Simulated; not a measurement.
# RbW2: a trial structure relaxed

Where does RbW2 go from the start given, MoSi2 (C11b) type (I4/mmm, No. 139)?

Computed with an electronic-structure code (DFT PBE, scalar-relativistic, plane waves, PAW, unless a step's input says otherwise).

### 1 The starting structure

Symmetry: I4/mmm, No. 139, tetragonal system. Conventional cell: a = 3.859 Å, b = 3.859 Å, c = 9.466 Å, α = 90.00°, β = 90.00°, γ = 90.00°. Rb (site symmetry 4/mmm) has 10 W at 3.14 to 3.17 Å as nearest neighbours. W (site symmetry 4mm) has 5 W at 3.12 to 3.17 Å and 5 Rb at 3.14 to 3.17 Å as nearest neighbours.

As a file:

```
Rb W
1.0
    -1.92940    1.92940    4.73307
     1.92940   -1.92940    4.73307
     1.92940    1.92940   -4.73307
Rb W
1 2
Direct
  0.00000 0.00000 0.00000
  0.66500 0.66500 0.00000
  0.33500 0.33500 0.00000
```

### 2 Probe: one point at the start

input.yaml

```yaml
crystal:
  lattice:
    - [-1.9294028942, 1.9294028942, 4.7330664749]
    - [1.9294028942, -1.9294028942, 4.7330664749]
    - [1.9294028942, 1.9294028942, -4.7330664749]
  atoms:
    - { symbol: Rb, position: [0.0, 0.0, 0.0] }
    - { symbol: W, position: [0.665, 0.665, 0.0] }
    - { symbol: W, position: [0.335, 0.335, 0.0] }
basis:
  ecutwfc: 420
kpoints:
  mp_grid: { grid: [6, 6, 6] }
hamiltonian:
  xc: pbe
scf:
  occupations: { method: gaussian, width: 0.1 }
  lower_state_search: "off"
output:
  forces: true
  stress: true
  eigenvalues: true
```

Run with:

```console
$ dft run input.yaml --threads 1 --pin off --max-ram 2560MiB --backend cpu --events-out ev --progress --plain --runs-dir out
```

The log of the run (excerpt; [...] marks lines left out):

```text
[...]
SCF converged after 6 iterations
Free energy (F): -24028.105797 eV
[...]
E sigma→0 (E₀):  -24028.088158 eV
Entropy (-TS):   -0.035278 eV (-11.759 meV/atom)
Fermi energy:    13.241268 eV
[...]
--- Forces (eV/Å), atoms counted from 1 ---
  atom   1  Rb     0.00000000     0.00000000     0.00000000
  atom   2  W      0.00000000     0.00000000     2.82666942
  atom   3  W      0.00000000     0.00000000    -2.82666942
[...]
--- Stress (GPa, compression-positive) ---
       -9.605678       0.000000       0.000000
        0.000000      -9.605678       0.000000
        0.000000      -0.000000     -11.982223
  P = ⅓ Tr σ = -10.3979 GPa (-103.979 kbar)
--- Band table (eV; the first three rows and the last of 30) ---
  k-point 0: bands = ["-61.0194", "-60.9984", "-25.2500", "-25.2500", "-25.2453", "-25.1389", "-25.1389", "-25.0523", "-13.6195", "1.7695", "2.2740", "2.2740", "7.3705", "10.8976", "11.9503", "12.3282", "12.3833", "12.7584", "13.1693", "13.1693", "13.6646", "13.6646", "14.9446"]
[...]
```

Wall time 2.5 s (1 thread of Arm Neoverse V2, shared host); peak memory 0.34 GiB.

From the probe: pressure -10.4 GPa, largest force 2.83 eV/Å, gap on this mesh none (metal). With stress or forces this large, a rough relaxation on a coarse mesh goes ahead of the careful one.

### 3 A loose first relaxation

input.yaml, as its differences from that of step 2:

```diff
@@ -22 +22,6 @@
   eigenvalues: true
+relax:
+  adjacent_minimum: "off"
+  f_tol: 0.04
+  max_steps: 70
+  cell: { stress_tol: 0.4 }
```

Run with:

```console
$ dft run input.yaml --threads 1 --pin off --max-ram 2560MiB --backend cpu --events-out ev --progress --plain --runs-dir out
```

The log of the run:

```text
Warning: RAYON_NUM_THREADS=1 ignored (pool sized by the plan → 1); use --threads N
basis.fft_grid_basis auto: the FFT boxes are laid along the combinations [[1, 0, 1], [0, 1, 1], [0, 0, 1]] of the cell's own vectors, 3.859, 3.859 and 5.463 Å long. The dense box has 27×27×40 points. Along the cell's own vectors, as sized, it would have 40×40×40, 2.19 times as many. Of the 16 symmetry operations that the crystal satisfies within crystal.symmetry.tolerance (time reversal apart; of a slab, those that keep its plane) the dense box along the cell's own vectors carries 16, and the one as laid loses 12 of those. basis.fft_grid_basis: typed keeps the cell's own vectors: state it where this run's energies or levels are differenced outside the engine with another run's, or held beside a run that keeps those vectors.
Engine: dft, aarch64-unknown-linux-gnu
Pseudopotentials: kind: paw
Pseudopotential: Rb, paw, valence charge 9, recommended cutoff 420 eV (normal), Rb.paw
Pseudopotential: W, paw, valence charge 14, recommended cutoff 420 eV (normal), W.paw
Functional definition: PBE
  parameter kappa = 0.804
  parameter beta = 0.06672455060314922
  exchange = pbe_x(kappa = kappa, mu = beta*pi^2/3)
  correlation = pbe_c(beta = beta)
Crystal: 3 atoms, lattice volume = 70.477 Å³
Basis set: ecut = 420 eV, 1371 PW (Γ), FFT grids on a1+a3, a2+a3, a3, exchange–correlation on 54×54×80 points (8 copies of the dense FFT grid, shifted against one another)
Bands: 23, of which v1, the nominal top of the filled ones, is band 19 counted from 1 (18 counted from 0)
Symmetry: 16 space group operations
Space group: I4/mmm (ITA 139), of the structure as read, at distance tolerance 4.1e-5 Å
k-points: 30 of 216
Non-local potential: Rb, projectors of the file, l = 0: 3, l = 1: 2, l = 2: 2
Non-local potential: W, projectors of the file, l = 0: 3, l = 1: 2, l = 2: 2, l = 3: 1
PAW form: soft (Blöchl's): semilocal exchange-correlation on the pseudo side does not see the compensation charge
PAW one-centre angular grid: Rb, 110 points (default); XC on 64 Gauss nodes
PAW one-centre angular grid: W, 590 points (default); XC on 64 Gauss nodes
Initial density: superposition of atomic densities (neutral atoms: chi_scale 0, normalization atom), corrected by the library's trained network
Initial wavefunctions: pseudopotential atomic-orbital guess
Functional: x = pbe(κ = 0.804, μ = 0.2195149727645171), c = pbe(β = 0.06672455060314922)
SCF iter   1: F=—  HF=-24028.107782 eV  |F-HF|=—  |Δ(HF+E_count)|=         —  Δρ=4.74e-3  dr2=1.96e-2  ethr=1.77e-3  ⟨swp⟩=5.2  Hψ=3246  notcnv=0
preconditioner: auto → Kerker (q_TF=auto, 2.450 Å⁻¹)  [metal: Δε(μ)=0.022 eV  Ē_g=5.677 eV  σ=0.100 eV  W_gap=0.12  n_scr=14 (ndim 8)  ℏωp=19.3 eV  f_vac=0.000  D(μ)=6.98/eV (n_scr^D=102)]
SCF iter   2: F=—  HF=-24028.106299 eV  |F-HF|=—  |Δ(HF+E_count)|=   1.48e-3  Δρ=2.79e-3  dr2=6.33e-3  ethr=5.29e-5  ⟨swp⟩=1.1  Hψ=937  notcnv=0  defer=1
SCF iter   3: F=—  HF=-24028.105788 eV  |F-HF|=—  |Δ(HF+E_count)|=   5.11e-4  Δρ=4.20e-4  dr2=1.02e-4  ethr=1.71e-5  ⟨swp⟩=2.0  Hψ=889  notcnv=0  defer=1
SCF iter   4: F=—  HF=-24028.105807 eV  |F-HF|=—  |Δ(HF+E_count)|=   1.86e-5  Δρ=9.17e-5  dr2=5.31e-6  ethr=2.74e-7  ⟨swp⟩=2.7  Hψ=1230  notcnv=0  defer=1
SCF iter   5: F=—  HF=-24028.105797 eV  |F-HF|=—  |Δ(HF+E_count)|=   9.82e-6  Δρ=2.00e-5  dr2=4.55e-7  ethr=1.44e-8  ⟨swp⟩=2.3  Hψ=1024  notcnv=0  defer=1
SCF iter   6: F=-24028.105797 eV  HF=-24028.105797 eV  |F-HF|=6.83e-9  |Δ(HF+E_count)|=   5.72e-8  Δρ=5.66e-6  dr2=3.20e-8  ethr=2.70e-10  ⟨swp⟩=6.4  Hψ=2998  notcnv=0
SCF 1 converged in 6 iterations: F = -24028.105797 eV  dr2 = 3.20e-8
relax step   1: F+E_penalty+E_count = -24028.10579690 eV  Δ(F+E_penalty+E_count) = +0.000e0 eV  max|allowed force component| = 2.827e0 eV/Å  Δτ_max = 0.0000 Å  P = -10.398 GPa  Ω = 70.477 Å³  (6 SCF iters, dr2 threshold 1.00e-7 eV, accepted)
Crystal: 3 atoms, lattice volume = 66.115 Å³
Basis set: ecut = 420 eV, 1267 PW (Γ), FFT grids on a1+a3, a2+a3, a3, exchange–correlation on 54×54×80 points (8 copies of the dense FFT grid, shifted against one another)
Initial density: handed on by an earlier stage of this run
Initial wavefunctions: those handed on with the density
iter 1 solved again at ethr=2.61e-4 eV; its pass at ethr=3.10e-3 eV (dr2=9.67e-2 eV) is discarded
SCF iter   1: F=—  HF=-24029.290229 eV  |F-HF|=—  |Δ(HF+E_count)|=         —  Δρ=1.49e-2  dr2=9.69e-2  ethr=2.61e-4  ⟨swp⟩=1.0  Hψ=3947  notcnv=0
preconditioner: auto → Kerker (q_TF=auto, 2.477 Å⁻¹)  [metal: Δε(μ)=0.014 eV  Ē_g=6.124 eV  σ=0.100 eV  W_gap=0.08  n_scr=14 (ndim 8)  ℏωp=19.9 eV  f_vac=0.000  D(μ)=5.87/eV (n_scr^D=76)]
SCF iter   2: F=—  HF=-24029.281526 eV  |F-HF|=—  |Δ(HF+E_count)|=   8.70e-3  Δρ=8.67e-3  dr2=4.04e-2  ethr=2.61e-4  ⟨swp⟩=1.0  Hψ=690  notcnv=0
SCF iter   3: F=—  HF=-24029.276709 eV  |F-HF|=—  |Δ(HF+E_count)|=   4.82e-3  Δρ=1.08e-3  dr2=1.17e-3  ethr=1.09e-4  ⟨swp⟩=2.3  Hψ=929  notcnv=0
SCF iter   4: F=—  HF=-24029.276666 eV  |F-HF|=—  |Δ(HF+E_count)|=   4.28e-5  Δρ=2.84e-4  dr2=6.06e-5  ethr=3.17e-6  ⟨swp⟩=2.0  Hψ=891  notcnv=0
SCF iter   5: F=—  HF=-24029.276678 eV  |F-HF|=—  |Δ(HF+E_count)|=   1.20e-5  Δρ=6.10e-5  dr2=3.46e-6  ethr=1.64e-7  ⟨swp⟩=2.5  Hψ=1014  notcnv=0
SCF iter   6: F=-24029.276679 eV  HF=-24029.276679 eV  |F-HF|=6.48e-10  |Δ(HF+E_count)|=   2.38e-7  Δρ=1.21e-5  dr2=8.01e-8  ethr=8.11e-10  ⟨swp⟩=6.9  Hψ=3315  notcnv=0
SCF 2 converged in 6 iterations: F = -24029.276679 eV  dr2 = 8.01e-8
relax step   2: F+E_penalty+E_count = -24029.27667872 eV  Δ(F+E_penalty+E_count) = -1.171e0 eV  max|allowed force component| = 1.641e0 eV/Å  Δτ_max = 0.1951 Å  P = -4.456 GPa  Ω = 66.115 Å³  energy of the carried Pulay correction = +6.169e-4 eV  (6 SCF iters, dr2 threshold 3.00e-7 eV, accepted)
Crystal: 3 atoms, lattice volume = 62.853 Å³
Basis set: ecut = 420 eV, 1235 PW (Γ), FFT grids on a1+a3, a2+a3, a3, exchange–correlation on 54×54×80 points (8 copies of the dense FFT grid, shifted against one another)
iter 1 solved again at ethr=2.37e-4 eV; its pass at ethr=3.10e-3 eV (dr2=8.78e-2 eV) is discarded
SCF iter   1: F=—  HF=-24030.144040 eV  |F-HF|=—  |Δ(HF+E_count)|=         —  Δρ=1.68e-2  dr2=8.77e-2  ethr=2.37e-4  ⟨swp⟩=1.0  Hψ=4265  notcnv=0
preconditioner: auto → Kerker (q_TF=auto, 2.498 Å⁻¹)  [metal: Δε(μ)=0.011 eV  Ē_g=6.571 eV  σ=0.100 eV  W_gap=0.06  n_scr=14 (ndim 8)  ℏωp=20.4 eV  f_vac=0.000  D(μ)=4.24/eV (n_scr^D=36)]
SCF iter   2: F=—  HF=-24030.131741 eV  |F-HF|=—  |Δ(HF+E_count)|=   1.23e-2  Δρ=9.47e-3  dr2=3.11e-2  ethr=2.37e-4  ⟨swp⟩=1.0  Hψ=690  notcnv=0
SCF iter   3: F=—  HF=-24030.127564 eV  |F-HF|=—  |Δ(HF+E_count)|=   4.18e-3  Δρ=1.21e-3  dr2=1.73e-3  ethr=8.42e-5  ⟨swp⟩=2.6  Hψ=1172  notcnv=0
SCF iter   4: F=—  HF=-24030.127425 eV  |F-HF|=—  |Δ(HF+E_count)|=   1.39e-4  Δρ=2.74e-4  dr2=7.42e-5  ethr=4.68e-6  ⟨swp⟩=2.0  Hψ=776  notcnv=0
SCF iter   5: F=—  HF=-24030.127425 eV  |F-HF|=—  |Δ(HF+E_count)|=   4.32e-8  Δρ=6.61e-5  dr2=4.06e-6  ethr=2.01e-7  ⟨swp⟩=2.1  Hψ=918  notcnv=0
SCF iter   6: F=-24030.127426 eV  HF=-24030.127426 eV  |F-HF|=7.75e-8  |Δ(HF+E_count)|=   2.42e-7  Δρ=1.52e-5  dr2=2.33e-7  ethr=8.11e-10  ⟨swp⟩=4.4  Hψ=3128  notcnv=0
SCF 3 converged in 6 iterations: F = -24030.127426 eV  dr2 = 2.33e-7
relax step   3: F+E_penalty+E_count = -24030.12742554 eV  Δ(F+E_penalty+E_count) = -8.507e-1 eV  max|allowed force component| = 2.868e-1 eV/Å  Δτ_max = 0.1934 Å  P = +9.188 GPa  Ω = 62.853 Å³  energy of the carried Pulay correction = +1.124e-3 eV  (6 SCF iters, dr2 threshold 3.00e-7 eV, accepted)
[... from here on, the SCF cycles and remarks between the steps are left out ...]
relax step   4: F+E_penalty+E_count = -24030.71224869 eV  Δ(F+E_penalty+E_count) = -5.848e-1 eV  max|allowed force component| = 7.479e-1 eV/Å  Δτ_max = 0.0389 Å  P = +9.699 GPa  Ω = 64.364 Å³  energy of the carried Pulay correction = +8.840e-4 eV  (6 SCF iters, dr2 threshold 3.00e-7 eV, accepted)
relax step   5: F+E_penalty+E_count = -24031.31579191 eV  Δ(F+E_penalty+E_count) = -6.035e-1 eV  max|allowed force component| = 1.779e-1 eV/Å  Δτ_max = 0.0196 Å  P = +5.917 GPa  Ω = 66.225 Å³  energy of the carried Pulay correction = +6.005e-4 eV  (6 SCF iters, dr2 threshold 3.00e-7 eV, accepted)
relax step   6: F+E_penalty+E_count = -24031.79428858 eV  Δ(F+E_penalty+E_count) = -4.785e-1 eV  max|allowed force component| = 5.336e-2 eV/Å  Δτ_max = 0.0010 Å  P = +5.002 GPa  Ω = 67.203 Å³  energy of the carried Pulay correction = +4.568e-4 eV  (6 SCF iters, dr2 threshold 3.00e-7 eV, accepted)
relax step   7: F+E_penalty+E_count = -24032.17446963 eV  Δ(F+E_penalty+E_count) = -3.802e-1 eV  max|allowed force component| = 3.023e-2 eV/Å  Δτ_max = 0.0091 Å  P = +4.628 GPa  Ω = 68.277 Å³  energy of the carried Pulay correction = +3.029e-4 eV  (6 SCF iters, dr2 threshold 3.00e-7 eV, accepted)
relax step   8: F+E_penalty+E_count = -24032.44521924 eV  Δ(F+E_penalty+E_count) = -2.707e-1 eV  max|allowed force component| = 9.578e-2 eV/Å  Δτ_max = 0.0062 Å  P = +3.469 GPa  Ω = 69.650 Å³  energy of the carried Pulay correction = +1.120e-4 eV  (6 SCF iters, dr2 threshold 3.00e-7 eV, accepted)
relax step   9: F+E_penalty+E_count = -24032.61275296 eV  Δ(F+E_penalty+E_count) = -1.675e-1 eV  max|allowed force component| = 4.910e-1 eV/Å  Δτ_max = 0.0148 Å  P = +0.127 GPa  Ω = 71.205 Å³  energy of the carried Pulay correction = -9.676e-5 eV  (6 SCF iters, dr2 threshold 3.00e-7 eV, accepted)
relax step  10: F+E_penalty+E_count = -24032.68329731 eV  Δ(F+E_penalty+E_count) = -7.054e-2 eV  max|allowed force component| = 3.853e-1 eV/Å  Δτ_max = 0.0267 Å  P = +1.608 GPa  Ω = 71.746 Å³  energy of the carried Pulay correction = -1.676e-4 eV  (6 SCF iters, dr2 threshold 3.00e-7 eV, accepted)
relax step  11: F+E_penalty+E_count = -24032.69036233 eV  Δ(F+E_penalty+E_count) = -7.065e-3 eV  max|allowed force component| = 1.261e-2 eV/Å  Δτ_max = 0.0097 Å  P = -0.071 GPa  Ω = 72.212 Å³  energy of the carried Pulay correction = -2.280e-4 eV  (6 SCF iters, dr2 threshold 3.00e-7 eV, accepted)
relax step  12: F+E_penalty+E_count = -24032.88209241 eV  Δ(F+E_penalty+E_count) = -1.917e-1 eV  max|allowed force component| = 3.544e-2 eV/Å  Δτ_max = 0.0000 Å  P = +3.038 GPa  Ω = 72.212 Å³  stress off target by 8.47e0 GPa  SCF on the basis re-selected at this cell (its energy is not comparable with the rows above)  (7 SCF iters)
relax step  13: F+E_penalty+E_count = -24033.00038922 eV  Δ(F+E_penalty+E_count) = -1.183e-1 eV  max|allowed force component| = 2.896e-2 eV/Å  Δτ_max = 0.0085 Å  P = +2.018 GPa  Ω = 74.313 Å³  energy of the carried Pulay correction = -3.604e-4 eV  (6 SCF iters, dr2 threshold 3.00e-7 eV, accepted)
relax step  14: F+E_penalty+E_count = -24033.07944939 eV  Δ(F+E_penalty+E_count) = -7.906e-2 eV  max|allowed force component| = 1.106e-2 eV/Å  Δτ_max = 0.0096 Å  P = +1.095 GPa  Ω = 76.543 Å³  energy of the carried Pulay correction = -7.381e-4 eV  (6 SCF iters, dr2 threshold 3.00e-7 eV, accepted)
relax step  15: F+E_penalty+E_count = -24033.12434357 eV  Δ(F+E_penalty+E_count) = -4.489e-2 eV  max|allowed force component| = 6.235e-2 eV/Å  Δτ_max = 0.0068 Å  P = +0.683 GPa  Ω = 78.342 Å³  energy of the carried Pulay correction = -1.031e-3 eV  (6 SCF iters, dr2 threshold 3.00e-7 eV, accepted)
relax step  16: F+E_penalty+E_count = -24033.13904206 eV  Δ(F+E_penalty+E_count) = -1.470e-2 eV  max|allowed force component| = 1.329e-1 eV/Å  Δτ_max = 0.0016 Å  P = +0.025 GPa  Ω = 79.784 Å³  energy of the carried Pulay correction = -1.253e-3 eV  (6 SCF iters, dr2 threshold 3.00e-7 eV, accepted)
relax step  17: F+E_penalty+E_count = -24033.13815297 eV  Δ(F+E_penalty+E_count) = +8.891e-4 eV  max|allowed force component| = 1.651e-1 eV/Å  Δτ_max = 0.0104 Å  P = -0.064 GPa  Ω = 80.690 Å³  energy of the carried Pulay correction = -1.412e-3 eV  (6 SCF iters, dr2 threshold 3.00e-7 eV, rejected (line search))
relax step  18: F+E_penalty+E_count = -24033.13994764 eV  Δ(F+E_penalty+E_count) = -9.056e-4 eV  max|allowed force component| = 4.694e-3 eV/Å  Δτ_max = 0.0044 Å  P = +0.004 GPa  Ω = 80.111 Å³  energy of the carried Pulay correction = -1.312e-3 eV  (7 SCF iters, accepted)
Basis set: ecut = 420 eV, 1573 PW (Γ), FFT grids on a1+a3, a2+a3, a3, exchange–correlation on 48×48×108 points (8 copies of the dense FFT grid, shifted against one another)
iter 1 solved again at ethr=2.82e-7 eV; its pass at ethr=3.10e-3 eV (dr2=1.04e-4 eV) is discarded
SCF iter   1: F=—  HF=-24033.142673 eV  |F-HF|=—  |Δ(HF+E_count)|=         —  Δρ=2.44e-4  dr2=3.54e-6  ethr=2.82e-7  ⟨swp⟩=3.0  Hψ=5090  notcnv=0
preconditioner: auto → Kerker (q_TF=auto, 2.399 Å⁻¹)  [metal: Δε(μ)=0.018 eV  Ē_g=7.188 eV  σ=0.100 eV  W_gap=0.10  n_scr=20 (ndim 8)  ℏωp=18.1 eV  f_vac=0.000  D(μ)=2.71/eV (n_scr^D=20)]
SCF iter   2: F=—  HF=-24033.142861 eV  |F-HF|=—  |Δ(HF+E_count)|=   1.88e-4  Δρ=1.26e-4  dr2=9.27e-7  ethr=9.56e-9  ⟨swp⟩=2.0  Hψ=923  notcnv=0
SCF iter   3: F=—  HF=-24033.142929 eV  |F-HF|=—  |Δ(HF+E_count)|=   6.85e-5  Δρ=4.72e-6  dr2=1.49e-8  ethr=2.50e-9  ⟨swp⟩=2.0  Hψ=950  notcnv=0
SCF iter   4: F=—  HF=-24033.142929 eV  |F-HF|=—  |Δ(HF+E_count)|=   1.20e-9  Δρ=1.72e-6  dr2=3.76e-9  ethr=4.04e-11  ⟨swp⟩=2.1  Hψ=1157  notcnv=0
iter 5 did not close the SCF: its close was put off for the readings that it lacked (scf_convergence_deferred on its scf_iter line)
SCF iter   5: F=-24033.142929 eV  HF=-24033.142929 eV  |F-HF|=1.42e-10  |Δ(HF+E_count)|=   5.79e-9  Δρ=2.27e-7  dr2=1.87e-10  ethr=1.02e-11  ⟨swp⟩=2.0  Hψ=756  notcnv=0
SCF iter   6: F=-24033.142929 eV  HF=-24033.142929 eV  |F-HF|=1.82e-11  |Δ(HF+E_count)|=  1.82e-11  Δρ=1.09e-7  dr2=3.47e-11  ethr=1.00e-12  ⟨swp⟩=2.4  Hψ=2001  notcnv=0
SCF 19 converged in 6 iterations: F = -24033.142929 eV  dr2 = 3.47e-11
relax step  19: F+E_penalty+E_count = -24033.14292902 eV  Δ(F+E_penalty+E_count) = -2.981e-3 eV  max|allowed force component| = 3.511e-3 eV/Å  Δτ_max = 0.0000 Å  P = +0.054 GPa  Ω = 80.111 Å³  stress off target by 1.64e-1 GPa  SCF on the basis re-selected at this cell (its energy is not comparable with the rows above)  (6 SCF iters)
basis re-selected at this cell: Δ(F+E_penalty+E_count) = -2.981e-3 eV, ΔP = +0.049 GPa vs the last step (what re-selecting the basis moved, of the pressure what is left beyond the Pulay correction that the steps carried, after the strain that the cell walked since its last selection, with what the two solves' SCF thresholds leave and, on support functions, any second-order correction that the steps lacked; it is no measure of the basis error at this ecutwfc). The dense FFT grid was sized anew with the basis: this SCF ran on 24×24×54 points, the steps before it on 24×24×48, so part of this shift can come from that change (see relax.cell in the input reference). This SCF's stress stands 1.64e-1 GPa from its target on what of the cell is left free (relax.cell.stress_tol is 4.00e-1 GPa) and its largest allowed force component is 3.51e-3 eV/Å (relax.f_tol is 4.00e-2 eV/Å): within both
SCF converged after 6 iterations
Free energy (F): -24033.142929 eV
Harris-Foulkes:  -24033.142929 eV  (|F-HF|=1.82e-11)
Internal energy: -24033.129393 eV  (E = F + TS)
E sigma→0 (E₀):  -24033.136161 eV
Entropy (-TS):   -0.013536 eV (-4.512 meV/atom)
Fermi energy:    11.708350 eV
--- Per-component energies (eV) ---
  E_band       = -480.130008
  E_kinetic    = 1087.335412
  E_local      = -3675.413506  (includes V_loc(G=0)·N_el)
  E_nonlocal   = 180.314730
  E_hartree    = 1412.127292
  E_xc         = -660.386142
  E_vxc        = -609.259560  (∫ρ·V_xc dr)
  E_paw        = -19743.714625  (= ΣΔE_a)
  E_vpaw       = -287.361364  (= ΣTr[D̂ρ^β])
  E_aug_tail   = -0.000121  (compensation charges beyond the density's cutoff)
  E_ewald      = -2633.392433
  E_smearing   = -0.013536  (= −TS)
  E_closure    = -0.000000  (closes the sum)
  Σ components = -24033.142929   (vs F -24033.142929, Δ=0.00e0)
--- Forces (eV/Å), atoms counted from 1 ---
  atom   1  Rb    -0.00000000     0.00000000    -0.00000000
  atom   2  W     -0.00000000     0.00000000    -0.00351084
  atom   3  W      0.00000000    -0.00000000     0.00351084
  max |Σ_I F_I| component: 8.67e-19 eV/Å
--- Stress (GPa, compression-positive) ---
       -0.001708      -0.000000      -0.000000
       -0.000000      -0.001708      -0.000000
       -0.000000      -0.000000       0.164070
  P = ⅓ Tr σ = 0.0536 GPa (0.536 kbar)
--- Band table (eV; the first three rows and the last of 30) ---
  k-point 0: bands = ["-62.0765", "-61.8270", "-26.6778", "-26.6778", "-26.3622", "-26.1036", "-25.6583", "-25.6583", "-16.8732", "-0.8965", "-0.1767", "-0.1767", "4.7996", "6.9295", "8.9674", "10.0415", "10.1382", "11.3995", "12.1010", "12.1010", "12.8377", "12.8377", "13.4805"]
  k-point 1: bands = ["-62.0432", "-61.8560", "-26.7550", "-26.5838", "-26.4834", "-25.9579", "-25.8366", "-25.6464", "-16.7695", "-0.7518", "-0.6687", "-0.5843", "5.9051", "7.7752", "8.7771", "9.1535", "10.7565", "11.0296", "11.5368", "11.9662", "12.3308", "13.6480", "15.0141"]
  k-point 2: bands = ["-61.9759", "-61.9135", "-26.9063", "-26.7960", "-26.3515", "-26.1095", "-25.7108", "-25.6230", "-16.5606", "-1.3665", "-1.2967", "-0.4674", "7.9639", "8.9984", "9.3135", "9.7687", "9.9878", "10.8682", "11.7073", "11.9069", "12.4090", "13.6283", "14.5558"]
  k-point 29: bands = ["-62.0765", "-61.8270", "-26.6778", "-26.6778", "-26.3622", "-26.1036", "-25.6583", "-25.6583", "-16.8730", "-0.9195", "-0.1766", "-0.1766", "5.0103", "6.9280", "8.6181", "9.7964", "10.1383", "11.5009", "12.1144", "12.1144", "12.7891", "12.7891", "13.6469"]
--- Relaxed structure (17 steps of the walk, 16 accepted, 2 SCFs on fresh bases) ---
  F+E_penalty+E_count = -24033.14292902 eV   max|allowed force component| = 3.511e-3 eV/Å   (the final SCF, on the basis selected at the relaxed cell)
  cell:  # Å, volume = 80.1113 Å³
    - [-1.6476289905151562, 1.6476289905151562, 7.377598996404825]
    - [1.6476289905151562, -1.6476289905151562, 7.377598996404825]
    - [1.6476289905151562, 1.6476289905151562, -7.377598996404825]
  atoms:
    - { symbol: Rb, position: [1.221705128642107e-19, 1.2217051286421078e-19, -2.056837864349484e-34] }
    - { symbol: W, position: [0.7129702643329033, 0.7129702643329033, 4.827296128087295e-34] }
    - { symbol: W, position: [0.2870297356670968, 0.2870297356670968, 1.302652003962384e-34] }
```

Wall time 44 s (1 thread of Arm Neoverse V2, shared host); peak memory 0.36 GiB.

The steps of the relaxation:

```csv
step,E - E(step 1) (eV/cell),largest force component (eV/Å),pressure (GPa),volume (Å³)
1,0.0000,2.8267,-10.40,70.48
2,-1.1709,1.6413,-4.46,66.12
3,-2.0216,0.2868,9.19,62.85
4,-2.6065,0.7479,9.70,64.36
5,-3.2100,0.1779,5.92,66.23
6,-3.6885,0.0534,5.00,67.20
7,-4.0687,0.0302,4.63,68.28
8,-4.3394,0.0958,3.47,69.65
9,-4.5070,0.4910,0.13,71.20
10,-4.5775,0.3853,1.61,71.75
11,-4.5846,0.0126,-0.07,72.21
12,-4.7763,0.0354,3.04,72.21
13,-4.8946,0.0290,2.02,74.31
14,-4.9737,0.0111,1.09,76.54
15,-5.0185,0.0623,0.68,78.34
16,-5.0332,0.1329,0.02,79.78
17,-5.0324,0.1651,-0.06,80.69
18,-5.0342,0.0047,0.00,80.11
19,-5.0371,0.0035,0.05,80.11
```

Step 1 is the start. Steps 12, 19 each repeat the geometry before them on a plane-wave basis chosen anew, so the energy can jump there without any move. Step 17 was tried and not accepted.

Lengths and angles in the start's conventional setting:

|  | before | after | change |
| --- | --- | --- | --- |
| a (Å) | 3.859 | 3.295 | -14.6 % |
| b (Å) | 3.859 | 3.295 | -14.6 % |
| c (Å) | 9.466 | 14.755 | +55.9 % |
| volume (Å³/atom) | 23.49 | 26.70 | +13.7 % |
| shortest distance (Å) | 3.124 | 2.574 | -17.6 % |
| space group (0.01 Å) | I4/mmm | I4/mmm | same |

Forces and stress were held to the start's 16 operations: a distortion of lower symmetry was not tested.

[end of part 1 of 2]
